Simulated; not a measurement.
# A Li vacancy in antifluorite Li2S, 95 atoms, charge −1, part 2 of 2

PAW. The steps go on from the part before.

## Step 5: HSE06 on the same atoms

The input, in.yaml:

```yaml
crystal:
  lattice:
    - [11.313908, 0.000000, 0.000000]
    - [0.000000, 11.313908, 0.000000]
    - [0.000000, 0.000000, 11.313908]
  atoms:
    - { symbol: Li, position: [0.374804, 0.124718, 0.124833] }
    - { symbol: Li, position: [0.374869, 0.137270, 0.624931] }
    - { symbol: Li, position: [0.374791, 0.625170, 0.124853] }
    - { symbol: Li, position: [0.874779, 0.125154, 0.124841] }
    - { symbol: Li, position: [0.874773, 0.124719, 0.624866] }
    - { symbol: Li, position: [0.874768, 0.625544, 0.124829] }
    - { symbol: Li, position: [0.874795, 0.625170, 0.624850] }
    - { symbol: Li, position: [0.125494, 0.375446, 0.126733] }
    - { symbol: Li, position: [0.130861, 0.372906, 0.628391] }
    - { symbol: Li, position: [0.124690, 0.875131, 0.124699] }
    - { symbol: Li, position: [0.125672, 0.875158, 0.622768] }
    - { symbol: Li, position: [0.624079, 0.375418, 0.122934] }
    - { symbol: Li, position: [0.618477, 0.372770, 0.621345] }
    - { symbol: Li, position: [0.624878, 0.875106, 0.124977] }
    - { symbol: Li, position: [0.623800, 0.875079, 0.626952] }
    - { symbol: Li, position: [0.124365, 0.125645, 0.374423] }
    - { symbol: Li, position: [0.125957, 0.123975, 0.873635] }
    - { symbol: Li, position: [0.125768, 0.625773, 0.375829] }
    - { symbol: Li, position: [0.119628, 0.627841, 0.879974] }
    - { symbol: Li, position: [0.623578, 0.123979, 0.376013] }
    - { symbol: Li, position: [0.625226, 0.125555, 0.875284] }
    - { symbol: Li, position: [0.629914, 0.627843, 0.369687] }
    - { symbol: Li, position: [0.623745, 0.625713, 0.873805] }
    - { symbol: Li, position: [0.124857, 0.125213, 0.124872] }
    - { symbol: Li, position: [0.125926, 0.125241, 0.622899] }
    - { symbol: Li, position: [0.125657, 0.624902, 0.126906] }
    - { symbol: Li, position: [0.131239, 0.627549, 0.628502] }
    - { symbol: Li, position: [0.625044, 0.125188, 0.125150] }
    - { symbol: Li, position: [0.624052, 0.125158, 0.627085] }
    - { symbol: Li, position: [0.624242, 0.624871, 0.123112] }
    - { symbol: Li, position: [0.618838, 0.627407, 0.621459] }
    - { symbol: Li, position: [0.378329, 0.372904, 0.380921] }
    - { symbol: Li, position: [0.371282, 0.372771, 0.868536] }
    - { symbol: Li, position: [0.372709, 0.875156, 0.375730] }
    - { symbol: Li, position: [0.376893, 0.875080, 0.873859] }
    - { symbol: Li, position: [0.876672, 0.375444, 0.375549] }
    - { symbol: Li, position: [0.872873, 0.375421, 0.874134] }
    - { symbol: Li, position: [0.874640, 0.875129, 0.374747] }
    - { symbol: Li, position: [0.874918, 0.875107, 0.874935] }
    - { symbol: Li, position: [0.374930, 0.375152, 0.124984] }
    - { symbol: Li, position: [0.374817, 0.500145, 0.624875] }
    - { symbol: Li, position: [0.374923, 0.875601, 0.125013] }
    - { symbol: Li, position: [0.374873, 0.863049, 0.624921] }
    - { symbol: Li, position: [0.874956, 0.374773, 0.125017] }
    - { symbol: Li, position: [0.874926, 0.375151, 0.624994] }
    - { symbol: Li, position: [0.874949, 0.875166, 0.125006] }
    - { symbol: Li, position: [0.874962, 0.875601, 0.624980] }
    - { symbol: Li, position: [0.372837, 0.125244, 0.375986] }
    - { symbol: Li, position: [0.377025, 0.125155, 0.874112] }
    - { symbol: Li, position: [0.378445, 0.627551, 0.381303] }
    - { symbol: Li, position: [0.371403, 0.627404, 0.868900] }
    - { symbol: Li, position: [0.874812, 0.125216, 0.374912] }
    - { symbol: Li, position: [0.875089, 0.125186, 0.875099] }
    - { symbol: Li, position: [0.876850, 0.624903, 0.375716] }
    - { symbol: Li, position: [0.873057, 0.624870, 0.874302] }
    - { symbol: Li, position: [0.125991, 0.374601, 0.376048] }
    - { symbol: Li, position: [0.119812, 0.372480, 0.880162] }
    - { symbol: Li, position: [0.124504, 0.874759, 0.374567] }
    - { symbol: Li, position: [0.126147, 0.876344, 0.873832] }
    - { symbol: Li, position: [0.630104, 0.372477, 0.369870] }
    - { symbol: Li, position: [0.623958, 0.374551, 0.874017] }
    - { symbol: Li, position: [0.623769, 0.876340, 0.376210] }
    - { symbol: Li, position: [0.625364, 0.874683, 0.875426] }
    - { symbol: S, position: [0.999725, 0.000161, 0.000065] }
    - { symbol: S, position: [0.998875, 0.000206, 0.499250] }
    - { symbol: S, position: [0.997368, 0.500158, 0.002422] }
    - { symbol: S, position: [0.001117, 0.500181, 0.501187] }
    - { symbol: S, position: [0.500537, 0.000117, 0.000918] }
    - { symbol: S, position: [0.498842, 0.000163, 0.500941] }
    - { symbol: S, position: [0.498598, 0.500136, 0.998671] }
    - { symbol: S, position: [0.514389, 0.500157, 0.485392] }
    - { symbol: S, position: [0.249264, 0.248713, 0.000911] }
    - { symbol: S, position: [0.246584, 0.249447, 0.496646] }
    - { symbol: S, position: [0.249253, 0.751590, 0.000960] }
    - { symbol: S, position: [0.246452, 0.750976, 0.496512] }
    - { symbol: S, position: [0.750558, 0.249981, 0.000615] }
    - { symbol: S, position: [0.750854, 0.248714, 0.499324] }
    - { symbol: S, position: [0.750529, 0.750314, 0.000585] }
    - { symbol: S, position: [0.750902, 0.751589, 0.499313] }
    - { symbol: S, position: [0.249192, 0.000203, 0.248936] }
    - { symbol: S, position: [0.250884, 0.000158, 0.748899] }
    - { symbol: S, position: [0.251129, 0.500184, 0.251178] }
    - { symbol: S, position: [0.235333, 0.500159, 0.764447] }
    - { symbol: S, position: [0.750006, 0.000159, 0.249785] }
    - { symbol: S, position: [0.750858, 0.000114, 0.750593] }
    - { symbol: S, position: [0.752362, 0.500160, 0.247428] }
    - { symbol: S, position: [0.748610, 0.500139, 0.748656] }
    - { symbol: S, position: [0.999203, 0.250007, 0.249259] }
    - { symbol: S, position: [0.998822, 0.248733, 0.750537] }
    - { symbol: S, position: [0.999172, 0.750335, 0.249230] }
    - { symbol: S, position: [0.998871, 0.751604, 0.750527] }
    - { symbol: S, position: [0.500476, 0.248733, 0.248879] }
    - { symbol: S, position: [0.503283, 0.249338, 0.753344] }
    - { symbol: S, position: [0.500467, 0.751605, 0.248927] }
    - { symbol: S, position: [0.503152, 0.750881, 0.753212] }
  symmetry: { detect: false }
kpoints:
  mp_grid: { grid: [1, 1, 1], shift: [0.25, 0.25, 0.25] }
hamiltonian:
  xc: hse06
total_charge: -1
scf:
  occupations: { method: fermi_dirac, width: 0.01 }
output:
  forces: true
  eigenvalues: true
  populations: true
  charged_corrections: { epsilon: 7.5 }
  eigenstates: { kpoints: [[0.25, 0.25, 0.25]], e_range: [-6.0, 6.0], localisation: true }
```

The run is started by

```bash
$ dft run in.yaml --threads 8 --pin off --max-ram 118750MiB --runs-dir r --events-out ev --progress --plain --backend cuda --devices 0,
```

The log of this run was not kept. Its report gave:

```
                   item             value
            plane waves             28353
               k points                 1
                  bands               286
              electrons               382
         SCF iterations                14
   outer exchange loops                 2
       free energy (eV)       -41912.9706
E at zero smearing (eV)       -41912.9706
      Fermi energy (eV)             4.104
   largest force (eV/Å)  0.061 on atom 71
     monopole term (eV)             0.241
```

It took 29 s on 1 × NVIDIA GB300 Max-Q with 8 threads of Arm Neoverse-V2, shared host; peak host memory 4.2 GiB.

At the single k point (¼, ¼, ¼) the filled levels end at 1.664 eV and the empty ones begin at 6.543 eV, a spacing of 4.88 eV.

Frontier states and how far they spread:

```
level (eV)  spin  filling  atoms sharing it  main element  its share  largest atom
     -0.26  both     2.00              42.5             S       0.78             –
     -0.24  both     2.00              24.7             S       0.77             –
     -0.18  both     2.00              31.6             S       0.78             –
     -0.04  both     2.00              46.7             S       0.80             –
      0.00  both     2.00              41.7             S       0.80             –
      4.88  both     0.00              84.6            Li       0.75             –
      4.93  both     0.00              89.8            Li       0.74             –
      4.94  both     0.00              91.3            Li       0.74             –
```

## Step 6: Results

What follows sums up all 2 parts.

```
                   level        time  top filled to lowest empty (eV)
      PBEsol, relaxation   5 s (GPU)                             3.77
                   HSE06  28 s (GPU)                             4.92
HSE06, at the band's top  29 s (GPU)                             4.88
```

```
                   quantity                             value
                 relaxation  4 recorded steps, 0.63 eV gained
              largest shift                     0.20 Å (Li51)
barrier forwards, backwards                     0.31, 0.31 eV
                       jump                      Li by 2.46 Å
            band iterations                                 4
    top less start by HSE06                           0.32 eV
```

The relaxation lowers the energy by 0.63 eV; the largest shift is 0.20 Å (Li51). The PBEsol barrier is 0.31 eV forwards and 0.31 eV back, about 12 times kT at 300 K, without charge corrections. The cell's size and k points aren't converged for it. The top is a first-order saddle. On the same two geometries HSE06 gives 0.32 eV. At the same k points, PBEsol gives a spacing 1.14 eV smaller than the 4.92 eV of HSE06. In a defect cell this spacing can involve defect levels, so it need not be the gap.
